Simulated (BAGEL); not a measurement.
# CH6FNSi (SMILES CN[SiH2]F): a chain of runs

Aim: a single-point energy (HF/def2-SV(P)), then a single-point energy (NEVPT2(2,2)/def2-SV(P)), then a single-point energy (CASPT2(2,2)/def2-SV(P)) of CH6FNSi. 

Program for the calculation: BAGEL 1.2.2.

2 further runs of the same task are left out: 2 set aside as unsound or not needed.

### Step 1. The structure to begin with

CH6FNSi: 10 atoms, total charge 0, spin state singlet. SMILES: `CN[SiH2]F`. The N2–Si3 distance was set to 2.285 Å, away from the relaxed value.

Bond lengths: C1–N2 1.449 Å, Si3–F4 1.606 Å, C1–H5 1.096 Å, C1–H6 1.094 Å, C1–H7 1.092 Å, N2–H8 1.007 Å, Si3–H9 1.480 Å, Si3–H10 1.481 Å. Angles: C1–N2–H8 113.9°, N2–C1–H5 112.9°, N2–C1–H6 111.2°, N2–C1–H7 109.4°, F4–Si3–H9 106.1°, F4–Si3–H10 105.1°, H5–C1–H6 108.3°, H5–C1–H7 107.5°, H6–C1–H7 107.3°, H9–Si3–H10 114.5°. A long bond or contact: N2–Si3 2.285 Å.

### Step 2. A single-point energy at HF/def2-SV(P) (density fitting with svp-jkfit) (run 1)

File hf.json:

```json
{ "bagel" : [

{
  "title" : "molecule",
  "basis" : "def2-sv_p_.json",
  "df_basis" : "svp-jkfit",
  "geometry" : [
    { "atom" : "C", "xyz" : [    -2.62106525,     2.05768876,    -1.51718174 ] },
    { "atom" : "N", "xyz" : [    -1.97742453,     0.28966100,     0.47099912 ] },
    { "atom" : "Si", "xyz" : [     1.93848106,    -1.39915322,     1.15443369 ] },
    { "atom" : "F", "xyz" : [     2.73046528,    -3.59860546,    -0.78121278 ] },
    { "atom" : "H", "xyz" : [    -3.49166208,     1.14381721,    -3.15859785 ] },
    { "atom" : "H", "xyz" : [    -3.91023641,     3.51863603,    -0.82762067 ] },
    { "atom" : "H", "xyz" : [    -0.90972927,     3.00897689,    -2.17140492 ] },
    { "atom" : "H", "xyz" : [    -3.48561495,    -0.54181850,     1.28263649 ] },
    { "atom" : "H", "xyz" : [     1.94358332,    -2.56284657,     3.69781608 ] },
    { "atom" : "H", "xyz" : [     3.84880520,     0.61359407,     0.79292908 ] }
  ]
},

{ "title" : "hf" },

{ "title" : "print", "file" : "orbitals.molden", "orbitals" : true }

]}
```

The basis set def2-SV(P) is read from a file made from the Basis Set Exchange's data (not shown).

Command:

```bash
BAGEL_NUM_THREADS=1 BAGEL hf.json > hf.out
```

What it wrote:

```text
* using 1 threads per process

  ===============================================================
  ===============================================================

  *** Geometry ***

  { "atom" : "C", "xyz" : [     -2.621065,      2.057689,     -1.517182 ] },
  { "atom" : "N", "xyz" : [     -1.977425,      0.289661,      0.470999 ] },
  { "atom" : "Si", "xyz" : [      1.938481,     -1.399153,      1.154434 ] },
[... 6 lines of this table left out ...]
  { "atom" : "H", "xyz" : [      3.848805,      0.613594,      0.792929 ] },

  Number of auxiliary basis functions:      465

  Since a DF basis is specified, we compute 2- and 3-index integrals:
    o Being stored without compression. Storage requirement is 0.019 GB

  Number of basis functions:       72
  Number of electrons      :       42

    * METHOD: MOLECULE                             0.21

  *** RHF ***

  === Nuclear Repulsion ===
   162.5625005592

      * DIIS with orbital gradients will be used.

  === RHF iteration (def2-sv_p_.json) ===
      0       -483.63185133          0.02411990           0.06
      1       -483.79679836          0.01662196           0.05
      2       -483.90651004          0.00174146           0.05
[... 12 lines of this table left out ...]
     15       -483.90871718          0.00000001           0.05
    * SCF iteration converged.

    * Permanent dipole moment:
           (   -0.174475,    -0.159470,    -0.437351) a.u.

    * METHOD: HF                                   0.99

    * METHOD: PRINT                                0.01

  ===============================================================
```

It took 1.4 s on 1 thread of Arm Neoverse V1, shared host; peak memory 0.15 GiB.

### Step 3. A single-point energy at NEVPT2(2,2)/def2-SV(P) (density fitting with svp-jkfit) (run 2)

File calc.json:

```json
{ "bagel": [

{
  "title": "molecule",
  "basis": "def2-sv_p_.json",
  "df_basis": "svp-jkfit",
  "angstrom": "false",
  "geometry": [
    { "atom": "C", "xyz": [ -2.62106525,  2.05768876, -1.51718174 ] },
    { "atom": "N", "xyz": [ -1.97742453,  0.28966100,  0.47099912 ] },
    { "atom": "Si", "xyz": [  1.93848106, -1.39915322,  1.15443369 ] },
    { "atom": "F", "xyz": [  2.73046528, -3.59860546, -0.78121278 ] },
    { "atom": "H", "xyz": [ -3.49166208,  1.14381721, -3.15859785 ] },
    { "atom": "H", "xyz": [ -3.91023641,  3.51863603, -0.82762067 ] },
    { "atom": "H", "xyz": [ -0.90972927,  3.00897689, -2.17140492 ] },
    { "atom": "H", "xyz": [ -3.48561495, -0.54181850,  1.28263649 ] },
    { "atom": "H", "xyz": [  1.94358332, -2.56284657,  3.69781608 ] },
    { "atom": "H", "xyz": [  3.84880520,  0.61359407,  0.79292908 ] }
  ]
},
{
  "title": "hf"
},
{
  "title": "nevpt2",
  "nstate": 1,
  "nact": 2,
  "nclosed": 20,
  "active": [20, 22],
  "maxiter": 200,
  "natocc": "true",
  "ncore": 8
},
{
  "title": "print",
  "file": "orbitals.molden",
  "orbitals": "true"
}

]}
```

The basis set def2-SV(P) is read from a file made from the Basis Set Exchange's data (not shown).

Command:

```bash
BAGEL_NUM_THREADS=1 BAGEL calc.json > calc.out
```

What it wrote:

```text
* using 1 threads per process

  ===============================================================
  ===============================================================

  *** Geometry ***

  { "atom" : "C", "xyz" : [     -2.621065,      2.057689,     -1.517182 ] },
  { "atom" : "N", "xyz" : [     -1.977425,      0.289661,      0.470999 ] },
  { "atom" : "Si", "xyz" : [      1.938481,     -1.399153,      1.154434 ] },
[... 6 lines of this table left out ...]
  { "atom" : "H", "xyz" : [      3.848805,      0.613594,      0.792929 ] },

[... 23 lines left out ...]
    * SCF iteration converged.
[... 1 line left out ...]
    * Permanent dipole moment:
[... 28 lines left out ...]
    * Second-order optimization converged. *
[... 9 lines left out ...]
     * ci vector, state   0, <S^2> = 0.0000
       2.     0.9861734780
       .2    -0.1657162373

  === DF-NEVPT2 calculation ===

    * 3-index integral transformation done
    * assembly done

      NEVPT2 correlation energy:   -0.5322303599      0.14

          (+0)     -0.4462565417
          (+0)'    -0.0322073174
          (+1)     -0.0134548885
          (+1)'    -0.0000000000
          (+2)     -0.0004569777
          (-1)     -0.0358146748
          (-1)'     0.0000000000
          (-2)     -0.0040399598

      NEVPT2 total energy:       -484.4667094993

    * METHOD: NEVPT2                               5.73

    * METHOD: PRINT                                0.02

  ===============================================================
```

Run time: 7.2 s. Hardware: 1 thread of Arm Neoverse V1, shared host; peak memory 0.15 GiB.

### Step 4. A single-point energy at CASPT2(2,2)/def2-SV(P) (density fitting with svp-jkfit) (run 3)

File caspt2.json:

```json
{ "bagel": [

{
  "title": "molecule",
  "basis": "def2-sv_p_.json",
  "df_basis": "svp-jkfit",
  "angstrom": false,
  "geometry": [
    { "atom": "C", "xyz": [    -2.62106525,     2.05768876,    -1.51718174 ] },
    { "atom": "N", "xyz": [    -1.97742453,     0.28966100,     0.47099912 ] },
    { "atom": "Si", "xyz": [     1.93848106,    -1.39915322,     1.15443369 ] },
    { "atom": "F", "xyz": [     2.73046528,    -3.59860546,    -0.78121278 ] },
    { "atom": "H", "xyz": [    -3.49166208,     1.14381721,    -3.15859785 ] },
    { "atom": "H", "xyz": [    -3.91023641,     3.51863603,    -0.82762067 ] },
    { "atom": "H", "xyz": [    -0.90972927,     3.00897689,    -2.17140492 ] },
    { "atom": "H", "xyz": [    -3.48561495,    -0.54181850,     1.28263649 ] },
    { "atom": "H", "xyz": [     1.94358332,    -2.56284657,     3.69781608 ] },
    { "atom": "H", "xyz": [     3.84880520,     0.61359407,     0.79292908 ] }
  ]
},

{
  "title": "hf"
},

{
  "title": "casscf",
  "nstate": 1,
  "nact": 2,
  "nclosed": 20,
  "active": [20, 22],
  "maxiter": 200,
  "natocc": true
},

{
  "title": "print",
  "file": "orbitals.molden",
  "orbitals": true
},

{
  "title": "smith",
  "method": "caspt2",
  "ms": true,
  "xms": true,
  "sssr": true,
  "shift": 0.2,
  "shift_imag": true,
  "ncore": 8
}

]}
```

The basis set def2-SV(P) is read from a file made from the Basis Set Exchange's data (not shown).

Command:

```bash
BAGEL_NUM_THREADS=1 BAGEL caspt2.json > caspt2.out
```

What it wrote:

```text
* using 1 threads per process

  ===============================================================
  ===============================================================

  *** Geometry ***

  { "atom" : "C", "xyz" : [     -2.621065,      2.057689,     -1.517182 ] },
  { "atom" : "N", "xyz" : [     -1.977425,      0.289661,      0.470999 ] },
  { "atom" : "Si", "xyz" : [      1.938481,     -1.399153,      1.154434 ] },
[... 6 lines of this table left out ...]
  { "atom" : "H", "xyz" : [      3.848805,      0.613594,      0.792929 ] },

[... 25 lines left out ...]
    * Permanent dipole moment:
[... 37 lines left out ...]
     * ci vector, state   0, <S^2> = 0.0000
[... 21 lines left out ...]
       #      aibj      arbs      arbi      airj      risj      airs      arst      rist         Etot      error   time
[... 10 lines left out ...]
      ------------------------------------------------------------------------------------------------------------------

    * CASPT2 energy : state  0     -484.4693160788
        w/o shift correction       -484.4670508077
        reference weight              0.8630470742

    * METHOD: SMITH                                0.63

  ===============================================================
```

Wall time 7.8 s (1 thread of Arm Neoverse V1, shared host); peak memory 0.16 GiB.

### Step 5. What came out

| quantity | value |
| --- | --- |
| run 1, HF/def2-SV(P): total energy | -483.90872 Eh |
| run 1, HF/def2-SV(P): dipole moment | 1.26 D |
| run 1, HF/def2-SV(P): HOMO energy | -9.25 eV |
| run 1, HF/def2-SV(P): LUMO energy | 3.27 eV |
| run 1, HF/def2-SV(P): HOMO–LUMO gap | 12.52 eV |
| run 2, NEVPT2(2,2)/def2-SV(P): total energy | -484.46671 Eh |
| run 3, CASPT2(2,2)/def2-SV(P): total energy | -484.46932 Eh |
